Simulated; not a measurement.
# ZrVF4: one candidate of a structure search

Where does this trial cell of ZrVF4 go when cell and atoms are let free?

Method: DFT PBE, scalar-relativistic, plane waves, PAW.

## (1) The starting structure

The structure is orthorhombic, space group Cmmm (No. 65). Conventional cell: a = 6.756 Å, b = 6.756 Å, c = 3.105 Å, α = 90.00°, β = 90.00°, γ = 90.00°. Around Zr (site symmetry mmm) lie 6 F at 2.04 to 2.06 Å. V (site symmetry mmm) has 6 F at 2.04 to 2.06 Å in its first shell of neighbours. Around F (site symmetry 2mm) lie 2 V at 2.04 Å and 1 Zr at 2.06 Å. F (site symmetry m2m) is surrounded by 2 Zr at 2.04 Å and 1 V at 2.06 Å.

Structure file:

```
Zr V F
1.0
     3.37822   -3.37822    0.00000
     3.37822    3.37822    0.00000
     0.00000    0.00000    3.10539
Zr V F
1 1 4
Direct
  0.00000 0.00000 0.00000
  0.50000 0.50000 0.50000
  0.69500 0.30500 0.00000
  0.30500 0.69500 0.00000
  0.80500 0.80500 0.50000
  0.19500 0.19500 0.50000
```

The cell is invented: ordered mixture on the cation sites of rutile (Cmmm, No. 65). The dimensions are guesses.

## (2) Probe: one point on a coarse mesh

File input.yaml:

```yaml
crystal:
  lattice:
    - [3.37821507, -3.37821507, 0.0]
    - [3.37821507, 3.37821507, 0.0]
    - [0.0, 0.0, 3.10538642]
  atoms:
    - { symbol: Zr, position: [0.0, 0.0, 0.0] }
    - { symbol: V, position: [0.5, 0.5, 0.5], spin: 2.0 }
    - { symbol: F, position: [0.695, 0.305, 0.0] }
    - { symbol: F, position: [0.305, 0.695, 0.0] }
    - { symbol: F, position: [0.805, 0.805, 0.5] }
    - { symbol: F, position: [0.195, 0.195, 0.5] }
basis:
  ecutwfc: 420
kpoints:
  mp_grid: { grid: [4, 4, 6] }
hamiltonian:
  xc: pbe
scf:
  occupations: { method: gaussian, width: 0.1 }
  lower_state_search: "off"
output:
  forces: true
  stress: true
  eigenvalues: true
  populations: true
magnetization:
  spin_polarized: true
```

The run is started by

```sh
$ dft run input.yaml --threads 1 --pin off --max-ram 2560MiB --backend cpu --events-out ev --progress --plain --runs-dir out
```

The log of the run, shortened:

```text
[...]
SCF converged after 17 iterations
Magnetization: 1.8643 μB (27.4321 up, 25.5679 down)
Absolute magnetization: 3.8687 μB (∫|ρ↑−ρ↓|, with the PAW one-centre terms)
Spin contamination: 0.9819 ħ² per cell (⟨S²⟩ above its minimum at these occupations)
Per-site moments (μB) at R_I (Å): [(-0.368365855029551, 0.8399894473673849), (2.113735330416335, 0.8399894473673849), (0.011363673145899065, 0.8399894473673849), (0.011363673145899042, 0.8399894473673849), (-0.021837710254895205, 0.8399894473673849), (-0.021837710254895046, 0.8399894473673849)]
Free energy (F): -10331.469565 eV
[...]
E sigma→0 (E₀):  -10331.465405 eV
Entropy (-TS):   -0.008320 eV (-1.387 meV/atom)
[...]
  atom   4  F      0.00000000    -1.03352826     0.00000000
  atom   5  F     -4.03184154     0.00000000     0.00000000
  atom   6  F      4.03184154     0.00000000     0.00000000
[...]
--- Stress (GPa, compression-positive) ---
       33.796852       0.000000       0.000000
        0.000000      26.535288       0.000000
        0.000000       0.000000      36.471908
  P = ⅓ Tr σ = 32.2680 GPa (322.680 kbar)
--- Band table (eV; the first three rows and the last of 56) ---
[...]
--- Löwdin populations: 6 sites ---
  site symbol       q [e]    m [muB]
     0     Zr     11.1065    -0.9626
     1      V     12.0577     2.8571
     2      F      7.4577     0.0065
     3      F      7.4577     0.0065
     4      F      7.3872    -0.0207
     5      F      7.3872    -0.0207
  spilling = 0.002753 (of n_electrons = 53.000000)
```

Wall time 25 s (1 thread of Intel Xeon at 2.50GHz (Skylake/Cascade Lake), shared host); peak memory 0.45 GiB.

Site by site:

```tsv
atom	moment in the atom's sphere (μB)	Löwdin electrons
Zr1	-0.37	11.11
V2	2.11	12.06
F3	0.01	7.46
F4	0.01	7.46
F5	-0.02	7.39
F6	-0.02	7.39
```

The probe gives pressure 32.3 GPa, largest force 4.03 eV/Å, gap on this mesh none (metal). A cheap, loose relaxation comes first.

## (3) Coarse relaxation

input.yaml, as its differences from that of step 2:

```diff
@@ -28 +28,6 @@
   spin_polarized: true
+relax:
+  adjacent_minimum: "off"
+  f_tol: 0.04
+  max_steps: 70
+  cell: { stress_tol: 0.4 }
```

The run is started by

```sh
$ dft run input.yaml --threads 1 --pin off --max-ram 2560MiB --backend cpu --events-out ev --progress --plain --runs-dir out
```

The log of the run:

```text
Warning: RAYON_NUM_THREADS=1 ignored (pool sized by the plan → 1); use --threads N
Engine: dft, x86_64-unknown-linux-gnu
Pseudopotentials: kind: paw
Pseudopotential: Zr, paw, valence charge 12, recommended cutoff 420 eV (normal), Zr.paw
Pseudopotential: V, paw, valence charge 13, recommended cutoff 420 eV (normal), V.paw
Pseudopotential: F, paw, valence charge 7, recommended cutoff 420 eV (normal), F.paw
Functional definition: PBE
  parameter kappa = 0.804
  parameter beta = 0.06672455060314922
  exchange = pbe_x(kappa = kappa, mu = beta*pi^2/3)
  correlation = pbe_c(beta = beta)
Crystal: 6 atoms, lattice volume = 70.879 Å³
Basis set: ecut = 420 eV, 1395 PW (Γ), exchange–correlation on 64×64×48 points (8 copies of the dense FFT grid, shifted against one another)
Bands: 34, of which v1, the nominal top of the filled ones, is band 27 counted from 1 (26 counted from 0)
Symmetry: 8 space group operations
Space group: Cmmm (ITA 65), of the structure as read, at distance tolerance 4.1e-5 Å
Magnetic group: BNS 65.481 (UNI 579), of the structure as read, at distance tolerance 4.1e-5 Å
k-points: 28 of 96
Non-local potential: Zr, projectors of the file, l = 0: 3, l = 1: 2, l = 2: 2, l = 3: 2
Non-local potential: V, projectors of the file, l = 0: 3, l = 1: 2, l = 2: 3, l = 3: 1
Non-local potential: F, projectors of the file, l = 0: 2, l = 1: 2, l = 2: 1
PAW form: soft (Blöchl's): semilocal exchange-correlation on the pseudo side does not see the compensation charge
PAW one-centre angular grid: Zr, 590 points (default); XC on 64 Gauss nodes
PAW one-centre angular grid: V, 590 points (default); XC on 64 Gauss nodes
PAW one-centre angular grid: F, 110 points (default); XC on 64 Gauss nodes
Initial density: superposition of atomic densities (chi_scale 0.1, normalization cell, long waves kept (reshape's long-wave potential 0.01 eV rms))
Starting moments: Σ|m| = 2 μB on 1 of 6 sites
Initial wavefunctions: pseudopotential atomic-orbital guess
Functional: x = pbe(κ = 0.804, μ = 0.2195149727645171), c = pbe(β = 0.06672455060314922)
SCF iter   1: F=—  HF=-10346.113564 eV  |F-HF|=—  |Δ(HF+E_count)|=         —  Δρ=1.74e-1 (↑1.72e-1 ↓1.74e-1)  dr2=1.01e2  dr2_m=6.33e-2  M=1.980 μB ∫|m|=2.047 μB  β_m=1.00  ethr=3.10e-3  ⟨swp⟩=5.6  Hψ=7028  notcnv=0
preconditioner: auto → Kerker (q_TF=auto, 2.599 Å⁻¹)  [metal: Δε(μ)=0.016 eV  Ē_g=10.960 eV  σ=0.100 eV  W_gap=0.09  n_scr=18 (ndim 8)  ℏωp=26.8 eV  f_vac=0.000  D(μ)=8.39/eV (n_scr^D=128)]
spin=Collinear: Kerker preconditioning applied to the charge; magnetization (m = ρ↑ − ρ↓) channel mixes plain (no charge-response kernel on spin).
SCF iter   2: F=—  HF=-10333.771712 eV  |F-HF|=—  |Δ(HF+E_count)|=    1.23e1  Δρ=8.33e-2 (↑8.33e-2 ↓7.10e-2)  dr2=3.41e1  dr2_m=1.53e-1  M=1.552 μB ∫|m|=1.690 μB  β_m=0.30  ethr=3.10e-3  ⟨swp⟩=4.0  Hψ=4752  notcnv=0  defer=86
SCF iter   3: F=—  HF=-10332.660077 eV  |F-HF|=—  |Δ(HF+E_count)|=    1.11e0  Δρ=7.20e-2 (↑7.20e-2 ↓2.63e-2)  dr2=9.81e0  dr2_m=4.71e-1  M=2.212 μB ∫|m|=2.443 μB  β_m=1.00  ethr=3.10e-3  ⟨swp⟩=2.9  Hψ=4168  notcnv=0  defer=63
SCF iter   4: F=—  HF=-10331.635222 eV  |F-HF|=—  |Δ(HF+E_count)|=    1.02e0  Δρ=3.12e-2 (↑2.78e-2 ↓3.12e-2)  dr2=2.10e0  dr2_m=2.41e-1  M=2.463 μB ∫|m|=3.129 μB  β_m=1.00  ethr=3.10e-3  ⟨swp⟩=2.5  Hψ=3339  notcnv=0  defer=68
SCF iter   5: F=—  HF=-10331.304202 eV  |F-HF|=—  |Δ(HF+E_count)|=   3.31e-1  Δρ=1.50e-2 (↑1.50e-2 ↓1.38e-2)  dr2=5.66e-1  dr2_m=1.86e-2  M=2.217 μB ∫|m|=3.406 μB  β_m=0.30  ethr=3.10e-3  ⟨swp⟩=2.9  Hψ=3942  notcnv=0  defer=68
SCF iter   6: F=—  HF=-10331.348551 eV  |F-HF|=—  |Δ(HF+E_count)|=   4.43e-2  Δρ=9.15e-3 (↑7.16e-3 ↓9.15e-3)  dr2=1.67e-1  dr2_m=1.30e-2  M=2.167 μB ∫|m|=3.483 μB  β_m=1.00  ethr=1.07e-3  ⟨swp⟩=2.1  Hψ=2459  notcnv=0  defer=69
SCF iter   7: F=—  HF=-10331.408547 eV  |F-HF|=—  |Δ(HF+E_count)|=   6.00e-2  Δρ=8.82e-3 (↑8.82e-3 ↓4.99e-3)  dr2=1.08e-1  dr2_m=5.85e-3  M=2.044 μB ∫|m|=3.626 μB  β_m=1.00  ethr=3.16e-4  ⟨swp⟩=2.9  Hψ=3304  notcnv=0  defer=69
SCF iter   8: F=—  HF=-10331.433455 eV  |F-HF|=—  |Δ(HF+E_count)|=   2.49e-2  Δρ=3.34e-3 (↑3.09e-3 ↓3.34e-3)  dr2=9.12e-3  dr2_m=2.89e-3  M=1.926 μB ∫|m|=3.735 μB  β_m=1.00  ethr=2.03e-4  ⟨swp⟩=2.1  Hψ=2393  notcnv=0  defer=66
SCF iter   9: F=—  HF=-10331.452766 eV  |F-HF|=—  |Δ(HF+E_count)|=   1.93e-2  Δρ=2.21e-3 (↑1.54e-3 ↓2.21e-3)  dr2=5.49e-3  dr2_m=7.50e-4  M=1.880 μB ∫|m|=3.798 μB  β_m=0.30  ethr=1.72e-5  ⟨swp⟩=2.0  Hψ=3194  notcnv=0  defer=66
Mixer restart at iter 9: flushing history
spin-set hold released at iteration 9 (site moments contracting): the magnetisation degrees of freedom join the quasi-Newton model from the next iteration; the mixer history was flushed
SCF iter  10: F=—  HF=-10331.460083 eV  |F-HF|=—  |Δ(HF+E_count)|=   7.32e-3  Δρ=1.65e-3 (↑1.48e-3 ↓1.65e-3)  dr2=2.72e-3  dr2_m=6.06e-4  M=1.877 μB ∫|m|=3.810 μB  β_m=0.65  ethr=1.04e-5  ⟨swp⟩=1.5  Hψ=1922  notcnv=0  defer=66
SCF iter  11: F=—  HF=-10331.469620 eV  |F-HF|=—  |Δ(HF+E_count)|=   9.54e-3  Δρ=1.42e-3 (↑9.16e-4 ↓1.42e-3)  dr2=5.37e-3  dr2_m=1.57e-4  M=1.863 μB ∫|m|=3.850 μB  β_m=0.57  ethr=5.13e-6  ⟨swp⟩=2.0  Hψ=3575  notcnv=0  defer=66
SCF iter  12: F=—  HF=-10331.469337 eV  |F-HF|=—  |Δ(HF+E_count)|=   2.83e-4  Δρ=4.30e-4 (↑3.59e-4 ↓4.30e-4)  dr2=3.17e-4  dr2_m=5.58e-5  M=1.864 μB ∫|m|=3.858 μB  β_m=0.78  ethr=5.13e-6  ⟨swp⟩=2.1  Hψ=2376  notcnv=0  defer=66
SCF iter  13: F=—  HF=-10331.469512 eV  |F-HF|=—  |Δ(HF+E_count)|=   1.75e-4  Δρ=1.51e-4 (↑1.51e-4 ↓1.47e-4)  dr2=4.75e-5  dr2_m=6.06e-7  M=1.864 μB ∫|m|=3.863 μB  β_m=0.76  ethr=5.99e-7  ⟨swp⟩=2.0  Hψ=2790  notcnv=0  defer=66
SCF iter  14: F=—  HF=-10331.469558 eV  |F-HF|=—  |Δ(HF+E_count)|=   4.60e-5  Δρ=5.86e-5 (↑4.62e-5 ↓5.86e-5)  dr2=8.21e-6  dr2_m=5.49e-7  M=1.864 μB ∫|m|=3.864 μB  β_m=0.88  ethr=8.97e-8  ⟨swp⟩=2.0  Hψ=2682  notcnv=0  defer=65
SCF iter  15: F=—  HF=-10331.469564 eV  |F-HF|=—  |Δ(HF+E_count)|=   5.67e-6  Δρ=2.03e-5 (↑2.03e-5 ↓1.83e-5)  dr2=1.41e-6  dr2_m=2.99e-8  M=1.864 μB ∫|m|=3.864 μB  β_m=0.94  ethr=1.55e-8  ⟨swp⟩=2.0  Hψ=2629  notcnv=0  defer=65
SCF iter  16: F=—  HF=-10331.469565 eV  |F-HF|=—  |Δ(HF+E_count)|=   1.03e-6  Δρ=8.96e-6 (↑8.96e-6 ↓4.96e-6)  dr2=1.37e-7  dr2_m=8.77e-9  M=1.864 μB ∫|m|=3.863 μB  β_m=0.97  ethr=2.66e-9  ⟨swp⟩=2.0  Hψ=2654  notcnv=0  defer=65
SCF iter  17: F=-10331.469565 eV  HF=-10331.469565 eV  |F-HF|=1.14e-8  |Δ(HF+E_count)|=   5.97e-8  Δρ=3.69e-6 (↑3.69e-6 ↓2.52e-6)  dr2=2.68e-8  dr2_m=6.62e-10  M=1.864 μB ∫|m|=3.863 μB  ethr=1.89e-10  ⟨swp⟩=9.3  Hψ=6817  notcnv=0
SCF 1 converged in 17 iterations: F = -10331.469565 eV  dr2 = 2.68e-8
relax step   1: F+E_penalty+E_count = -10331.46956519 eV  Δ(F+E_penalty+E_count) = +0.000e0 eV  max|allowed force component| = 4.032e0 eV/Å  Δτ_max = 0.0000 Å  P = +32.268 GPa  Ω = 70.879 Å³  (17 SCF iters, dr2 threshold 1.00e-7 eV, accepted)
[... from here on, the SCF cycles and remarks between the steps are left out ...]
relax step   2: F+E_penalty+E_count = -10332.97698012 eV  Δ(F+E_penalty+E_count) = -1.507e0 eV  max|allowed force component| = 1.591e0 eV/Å  Δτ_max = 0.0978 Å  P = +8.800 GPa  Ω = 78.457 Å³  energy of the carried Pulay correction = -3.008e-2 eV  (13 SCF iters, dr2 threshold 6.00e-7 eV, accepted)
relax step   3: F+E_penalty+E_count = -10333.48246929 eV  Δ(F+E_penalty+E_count) = -5.055e-1 eV  max|allowed force component| = 3.846e-1 eV/Å  Δτ_max = 0.0991 Å  P = -0.028 GPa  Ω = 82.014 Å³  energy of the carried Pulay correction = -4.318e-2 eV  (12 SCF iters, dr2 threshold 6.00e-7 eV, accepted)
relax step   4: F+E_penalty+E_count = -10333.57198517 eV  Δ(F+E_penalty+E_count) = -8.952e-2 eV  max|allowed force component| = 5.251e-1 eV/Å  Δτ_max = 0.0712 Å  P = -2.740 GPa  Ω = 82.463 Å³  energy of the carried Pulay correction = -4.479e-2 eV  (8 SCF iters, dr2 threshold 6.00e-7 eV, accepted)
relax step   5: F+E_penalty+E_count = -10333.60406035 eV  Δ(F+E_penalty+E_count) = -3.208e-2 eV  max|allowed force component| = 1.497e-1 eV/Å  Δτ_max = 0.0251 Å  P = -1.146 GPa  Ω = 81.815 Å³  energy of the carried Pulay correction = -4.246e-2 eV  (7 SCF iters, dr2 threshold 6.00e-7 eV, accepted)
relax step   6: F+E_penalty+E_count = -10333.61493933 eV  Δ(F+E_penalty+E_count) = -1.088e-2 eV  max|allowed force component| = 1.179e-2 eV/Å  Δτ_max = 0.0093 Å  P = -0.423 GPa  Ω = 81.297 Å³  energy of the carried Pulay correction = -4.059e-2 eV  (7 SCF iters, dr2 threshold 6.00e-7 eV, accepted)
relax step   7: F+E_penalty+E_count = -10333.61662847 eV  Δ(F+E_penalty+E_count) = -1.689e-3 eV  max|allowed force component| = 7.191e-3 eV/Å  Δτ_max = 0.0021 Å  P = -0.020 GPa  Ω = 81.023 Å³  energy of the carried Pulay correction = -3.959e-2 eV  (6 SCF iters, dr2 threshold 6.00e-7 eV, accepted)
relax step   8: F+E_penalty+E_count = -10333.83435590 eV  Δ(F+E_penalty+E_count) = -2.177e-1 eV  max|allowed force component| = 3.274e-3 eV/Å  Δτ_max = 0.0000 Å  P = +3.821 GPa  Ω = 81.023 Å³  stress off target by 6.24e0 GPa  SCF on the basis re-selected at this cell (its energy is not comparable with the rows above)  (8 SCF iters)
relax step   9: F+E_penalty+E_count = -10333.87667941 eV  Δ(F+E_penalty+E_count) = -4.232e-2 eV  max|allowed force component| = 5.857e-2 eV/Å  Δτ_max = 0.0123 Å  P = +1.306 GPa  Ω = 82.721 Å³  energy of the carried Pulay correction = -7.006e-3 eV  (8 SCF iters, dr2 threshold 6.00e-7 eV, accepted)
relax step  10: F+E_penalty+E_count = -10333.87786892 eV  Δ(F+E_penalty+E_count) = -1.190e-3 eV  max|allowed force component| = 9.279e-3 eV/Å  Δτ_max = 0.0044 Å  P = +0.074 GPa  Ω = 83.710 Å³  energy of the carried Pulay correction = -1.167e-2 eV  (7 SCF iters, dr2 threshold 6.00e-7 eV, accepted)
relax step  11: F+E_penalty+E_count = -10333.89211399 eV  Δ(F+E_penalty+E_count) = -1.425e-2 eV  max|allowed force component| = 9.062e-3 eV/Å  Δτ_max = 0.0000 Å  P = +0.192 GPa  Ω = 83.710 Å³  stress off target by 4.04e-1 GPa  SCF on the basis re-selected at this cell (its energy is not comparable with the rows above)  (5 SCF iters)
relax step  12: F+E_penalty+E_count = -10333.89205566 eV  Δ(F+E_penalty+E_count) = +5.834e-5 eV  max|allowed force component| = 1.211e-2 eV/Å  Δτ_max = 0.0015 Å  P = +0.039 GPa  Ω = 83.823 Å³  energy of the carried Pulay correction = -4.110e-4 eV  (5 SCF iters, dr2 threshold 4.08e-7 eV, accepted)
relax step  13: F+E_penalty+E_count = -10333.89242378 eV  Δ(F+E_penalty+E_count) = -3.681e-4 eV  max|allowed force component| = 1.212e-2 eV/Å  Δτ_max = 0.0000 Å  P = +0.043 GPa  Ω = 83.823 Å³  stress off target by 1.06e-1 GPa  SCF on the basis re-selected at this cell (its energy is not comparable with the rows above)  (5 SCF iters)
basis re-selected at this cell: Δ(F+E_penalty+E_count) = -3.681e-4 eV, ΔP = +0.004 GPa vs the last step (what re-selecting the basis moved, of the pressure what is left beyond the Pulay correction that the steps carried, after the strain that the cell walked since its last selection, with what the two solves' SCF thresholds leave and, on support functions, any second-order correction that the steps lacked; it is no measure of the basis error at this ecutwfc). This SCF's stress stands 1.06e-1 GPa from its target on what of the cell is left free (relax.cell.stress_tol is 4.00e-1 GPa) and its largest allowed force component is 1.21e-2 eV/Å (relax.f_tol is 4.00e-2 eV/Å): within both
SCF converged after 5 iterations
Magnetization: 3.0005 μB (28.0002 up, 24.9998 down)
Absolute magnetization: 3.0671 μB (∫|ρ↑−ρ↓|, with the PAW one-centre terms)
Spin contamination: 0.0174 ħ² per cell (⟨S²⟩ above its minimum at these occupations)
Per-site moments (μB) at R_I (Å): [(0.0014604014150372323, 0.9238159071451513), (2.2367468903406076, 0.859675272297961), (0.021610911582519654, 0.859675272297961), (0.021610911582519564, 0.859675272297961), (0.01018612412753826, 0.8618712864841485), (0.010186124127538316, 0.8618712864841487)]
Free energy (F): -10333.892424 eV
Harris-Foulkes:  -10333.892424 eV  (|F-HF|=9.85e-9)
Internal energy: -10333.891766 eV  (E = F + TS)
E sigma→0 (E₀):  -10333.892095 eV
Entropy (-TS):   -0.000658 eV (-0.110 meV/atom)
Fermi energy:    10.282560 eV
--- Per-component energies (eV) ---
  E_band       = -506.271441
  E_kinetic    = 1495.109377
  E_local      = -4650.428403  (includes V_loc(G=0)·N_el)
  E_nonlocal   = 337.762963
  E_hartree    = 1811.701315
  E_xc         = -608.676481
  E_vxc        = -761.780001  (∫ρ·V_xc dr)
  E_paw        = -4874.786230  (= ΣΔE_a)
  E_vpaw       = -550.348075  (= ΣTr[D̂ρ^β])
  E_aug_tail   = 0.008448  (compensation charges beyond the density's cutoff)
  E_ewald      = -3844.582755
  E_smearing   = -0.000658  (= −TS)
  E_closure    = -0.000000  (closes the sum)
  Σ components = -10333.892424   (vs F -10333.892424, Δ=0.00e0)
--- Forces (eV/Å), atoms counted from 1 ---
  atom   1  Zr     0.00000000     0.00000000     0.00000000
  atom   2  V      0.00000000    -0.00000000     0.00000000
  atom   3  F     -0.00000000     0.00101529     0.00000000
  atom   4  F      0.00000000    -0.00101529     0.00000000
  atom   5  F      0.01212057    -0.00000000     0.00000000
  atom   6  F     -0.01212057     0.00000000     0.00000000
  max |Σ_I F_I| component: 2.17e-19 eV/Å
--- Stress (GPa, compression-positive) ---
       -0.022013      -0.000000       0.000000
       -0.000000       0.105746      -0.000000
        0.000000      -0.000000       0.044166
  P = ⅓ Tr σ = 0.0426 GPa (0.426 kbar)
--- Band table (eV; the first three rows and the last of 56) ---
  k-point 0 ↑: bands = ["-55.6612", "-40.1905", "-29.6428", "-29.5722", "-29.5073", "-19.0248", "-18.7574", "-17.2185", "-16.7779", "-16.2737", "-16.0277", "-15.5670", "0.0388", "0.9807", "1.0341", "1.5875", "1.8105", "2.0318", "2.5924", "2.6088", "2.7911", "2.8774", "3.1077", "3.2456", "7.7978", "8.2785", "9.1302", "9.4172", "10.3411", "10.8555", "11.1280", "11.1690", "13.1844", "13.3769"]
[... 3 lines left out ...]
--- Relaxed structure (10 steps of the walk, 10 accepted, 3 SCFs on fresh bases) ---
  F+E_penalty+E_count = -10333.89242378 eV   max|allowed force component| = 1.212e-2 eV/Å   (the final SCF, on the basis selected at the relaxed cell)
  cell:  # Å, volume = 83.8229 Å³
    - [3.873879052454193, -3.739965042946957, 0.0]
    - [3.873879052454193, 3.739965042946957, 0.0]
    - [0.0, 0.0, 2.8928029355768112]
  atoms:
    - { symbol: Zr, position: [-3.637312713042389e-19, -3.2093935703315194e-19, 0.0] }
    - { symbol: V, position: [0.5, 0.5, 0.5] }
    - { symbol: F, position: [0.7005916247112046, 0.29940837528879527, 0.0] }
    - { symbol: F, position: [0.29940837528879527, 0.7005916247112046, 0.0] }
    - { symbol: F, position: [0.7696760674042721, 0.7696760674042721, 0.5] }
    - { symbol: F, position: [0.23032393259572786, 0.23032393259572786, 0.5] }
--- Löwdin populations: 6 sites ---
  site symbol       q [e]    m [muB]
     0     Zr     10.9988     0.0086
     1      V     11.8852     2.9364
     2      F      7.4980     0.0134
     3      F      7.4980     0.0134
     4      F      7.4924     0.0064
     5      F      7.4924     0.0064
  spilling = 0.002550 (of n_electrons = 53.000000)
```

Run time: 3.3 min. Hardware: 1 thread of Intel Xeon at 2.50GHz (Skylake/Cascade Lake), shared host; peak memory 0.48 GiB.

Relaxation path:

| step | energy from step 1 (eV/cell) | largest force component (eV/Å) | pressure (GPa) | volume (Å³) |
| --- | --- | --- | --- | --- |
| 1 | 0.0000 | 4.0318 | 32.27 | 70.88 |
| 2 | -1.5074 | 1.5912 | 8.80 | 78.46 |
| 3 | -2.0129 | 0.3846 | -0.03 | 82.01 |
| 4 | -2.1024 | 0.5251 | -2.74 | 82.46 |
| 5 | -2.1345 | 0.1497 | -1.15 | 81.81 |
| 6 | -2.1454 | 0.0118 | -0.42 | 81.30 |
| 7 | -2.1471 | 0.0072 | -0.02 | 81.02 |
| 8 | -2.3648 | 0.0033 | 3.82 | 81.02 |
| 9 | -2.4071 | 0.0586 | 1.31 | 82.72 |
| 10 | -2.4083 | 0.0093 | 0.07 | 83.71 |
| 11 | -2.4225 | 0.0091 | 0.19 | 83.71 |
| 12 | -2.4225 | 0.0121 | 0.04 | 83.82 |
| 13 | -2.4229 | 0.0121 | 0.04 | 83.82 |

Step 1 is the start. Steps 8, 11, 13 each repeat the geometry before them on a plane-wave basis chosen anew, so the energy can jump there without any move.

Lengths and angles in the start's conventional setting:

|  | before | after | change |
| --- | --- | --- | --- |
| a (Å) | 6.756 | 7.480 | +10.7 % |
| b (Å) | 6.756 | 7.748 | +14.7 % |
| c (Å) | 3.105 | 2.893 | -6.8 % |
| volume (Å³/atom) | 11.81 | 13.97 | +18.3 % |
| shortest distance (Å) | 2.036 | 2.084 | +2.3 % |
| space group (0.01 Å) | Cmmm | Cmmm | same |

Forces and stress were held to the start's 8 operations: a distortion of lower symmetry was not tested.

Per atom:

```tsv
atom	moment in the atom's sphere (μB)	Löwdin electrons
Zr1	0.00	11.00
V2	2.24	11.89
F3	0.02	7.50
F4	0.02	7.50
F5	0.01	7.49
F6	0.01	7.49
```

(Continued in part 2 of 3.)
